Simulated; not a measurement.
# K₂BrCl: a line through a two-coordinate scan

Computed with an electronic-structure code (DFT PBE, scalar-relativistic, plane waves, PAW, unless a step's input says otherwise).

## (1) The structure to begin with

The structure is trigonal, space group R-3m (No. 166). The conventional cell has a = 4.623 Å, b = 4.623 Å, c = 22.700 Å, α = 90.00°, β = 90.00°, γ = 120.00°. K (site symmetry 3m) has 3 Cl at 3.22 Å and 3 Br at 3.32 Å as nearest neighbours. Around Br (site symmetry -3m) lie 6 K at 3.32 Å. Cl (site symmetry -3m) has 6 K at 3.22 Å as nearest neighbours.

Coordinates:

```cif
data_structure
_symmetry_space_group_name_H-M 'R-3m:H'
_symmetry_Int_Tables_number 166
_cell_length_a 4.6232
_cell_length_b 4.6232
_cell_length_c 22.6996
_cell_angle_alpha 90.000
_cell_angle_beta 90.000
_cell_angle_gamma 120.000
_cell_volume 420.18
loop_
_atom_site_label
_atom_site_type_symbol
_atom_site_symmetry_multiplicity
_atom_site_Wyckoff_symbol
_atom_site_fract_x
_atom_site_fract_y
_atom_site_fract_z
_atom_site_occupancy
K1 K 6 c 0.00000 0.00000 0.74613 1
Br1 Br 3 b 0.66667 0.33333 0.83333 1
Cl1 Cl 3 a 0.00000 0.00000 0.00000 1
```

It goes back to a database entry, which need not be the stable form.

It is the result of an earlier relaxation at this level (volume 35.02 Å³/atom; gap on the mesh: 4.46 eV).

## (2) The scan

The energy is mapped over two homogeneous strains (x along [1 0 0], y along [1 2 0], z along [0 0 1] of the conventional cell).

- equal engineering shear yz, xz and xy: 7 values from −7.00 to 7.00 %
- equal normal strain along x, y and z: 7 values from −5.00 to 5.00 %

Nothing else is relaxed (fractional coordinates fixed). Energies count from the relaxed crystal. Points are written as (first, second).

## (3) Point (−7.00 %, 1.67 %)

Input file input.yaml:

```yaml
crystal:
  lattice:
    - [2.0386675654, 1.0111580496, 7.5652794424]
    - [-2.6617474092, 1.172970309, 7.7270917018]
    - [-0.1714063946, -2.978614597, 7.7863190994]
  atoms:
    - { symbol: K, position: [0.7461273707, 0.7461273707, 0.7461273707] }
    - { symbol: K, position: [0.2538726293, 0.2538726293, 0.2538726293] }
    - { symbol: Br, position: [0.5, 0.5, 0.5] }
    - { symbol: Cl, position: [0.0, 0.0, 0.0] }
basis:
  ecutwfc: 420
kpoints:
  mp_grid: { grid: [6, 6, 6] }
hamiltonian:
  xc: pbe
scf:
  occupations: { method: gaussian, width: 0.05 }
output:
  forces: true
  stress: true
  eigenvalues: true
```

Run with:

```sh
$ dft run input.yaml --threads 1 --pin off --max-ram 2048MiB --backend cpu --events-out ev --progress --plain --runs-dir out
```

Q: Estimate wall time and peak memory on 1 thread of Arm Neoverse V1, shared host.

About 19 s, with a peak of 0.52 GiB.
